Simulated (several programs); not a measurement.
Many methods on one cell: Zn2SeS (ordering on zincblende)

An ordered 4-atom cell of Zn2SeS on the zincblende lattice (R3m), relaxed with r2SCAN in the unnamed code, was computed with several methods. It is trigonal, R3m (No. 160); a = 3.908 Å, c = 19.162 Å in the conventional setting, 21.12 Å³ an atom. S is surrounded by 4 Zn at 2.33–2.37 Å; Se is surrounded by 4 Zn at 2.42–2.45 Å; Zn is surrounded by 3 S at 2.37 Å and 1 Se at 2.45 Å; Zn is surrounded by 1 S at 2.33 Å and 3 Se at 2.42 Å. These are computed values for a spin-unpolarised cell that may be hypothetical; none is a measurement.

```yaml
crystal:
  lattice:
    - [1.95392, 1.12810, 6.38727]
    - [-1.95392, 1.12810, 6.38727]
    - [0.00000, -2.25619, 6.38727]
  atoms:
    - { symbol: S, position: [0.99961, 0.99961, 0.99961] }
    - { symbol: Se, position: [0.50056, 0.50056, 0.50056] }
    - { symbol: Zn, position: [0.62861, 0.62861, 0.62861] }
    - { symbol: Zn, position: [0.12123, 0.12123, 0.12123] }
```

Gaps and times are for a single point on this cell; volume and bulk modulus come from each method's own relaxation or energy curve at fixed shape, which is too stiff where a cell has free coordinates or axes. Times are rough, from shared hosts (Arm Neoverse V1). A dagger marks a closed or tiny gap in a crystal that DFT finds insulating: a failure of the method or a wrong SCF state. A double dagger marks a value from a curve with shape and coordinates held. A star marks a curve whose lowest point is an end point. PM6 (MOPAC), PM7 (MOPAC), GFN1-xTB (tblite), GFN2-xTB (tblite) treat a cluster of cells at its zone centre, which samples few k points: where these miss a band edge, the gap comes out too large for that reason alone. Gaps from k meshes are read at a limited set of points (mesh, symmetry points, PBE's band edges), so each method's own least gap may be somewhat smaller. Force fields have no electrons; where one was fitted to this phase, its volume and modulus reflect the fit. xTB and the PM methods were fitted mostly to molecules, and can miss a solid's gap by electronvolts. Minimal bases can be far off for gaps. GLLB-SC's gap includes the derivative discontinuity. G0W0 is at finite bands, cutoff and mesh. d marks a direct gap, i an indirect one (no mark: not told apart), a dash a value that wasn't computed or didn't pass its checks.

| method | kind | gap (eV) | own volume (Å³/atom) | bulk modulus (GPa) | atoms computed | processor time |
| --- | --- | --- | --- | --- | --- | --- |
| CdTeZnSeHgS0.sw (LAMMPS) | force field | – | 21.42 | 85‡ | 4 | – |
| light PBE (260 eV and a coarse mesh) | light plane-wave | 1.53 d | – | – | 4 | 2.9 s |
| GFN1-xTB (tblite) | tight binding | 0.00† | – | – | cluster | – |
| GFN2-xTB (tblite) | tight binding | 2.20 | 23.09*‡ | 40*‡ | cluster | – |
| PM6 (MOPAC) | semi-empirical | 2.37 | – | – | cluster | – |
| PBE | semilocal | 1.48 d | 21.82 | 63‡ | 4 | – |
| PM7 (MOPAC) | semi-empirical | 1.93 | – | – | cluster | – |
| PBE/single zeta (GPAW) | small basis | 1.44 d | – | – | 4 | – |
| PBE/SZV (CP2K) | small basis | 1.92 d | – | – | 4 | – |
| r2SCAN | semilocal | 2.04 d | 21.12 | 72‡ | 4 | – |
| PBE/DZVP (CP2K) | small basis | 1.48 d | – | – | 4 | – |
| GLLB-SC (GPAW) | model potential | 2.62 | – | – | 4 | – |
| G0W0@PBE (140 eV screening cutoff) | many-body | 2.60 | – | – | 4 | – |
| G0W0@r2SCAN (140 eV screening cutoff) | many-body | 2.86 | – | – | 4 | – |

Against r2SCAN (2.04 eV) and with closed or daggered gaps left aside, the nearest gap at the points sampled is that of PM7 (MOPAC) (-0.11 eV) and the farthest that of G0W0@r2SCAN (140 eV screening cutoff) (+0.82 eV). r2SCAN is only a yardstick of convenience: semilocal gaps usually lie below measured ones, which GLLB-SC and hybrids aim to mend.

Volumes against r2SCAN's: CdTeZnSeHgS0.sw (LAMMPS) +1.5 %, PBE +3.3 %.

The runs are scalar-relativistic, without spin-orbit coupling.
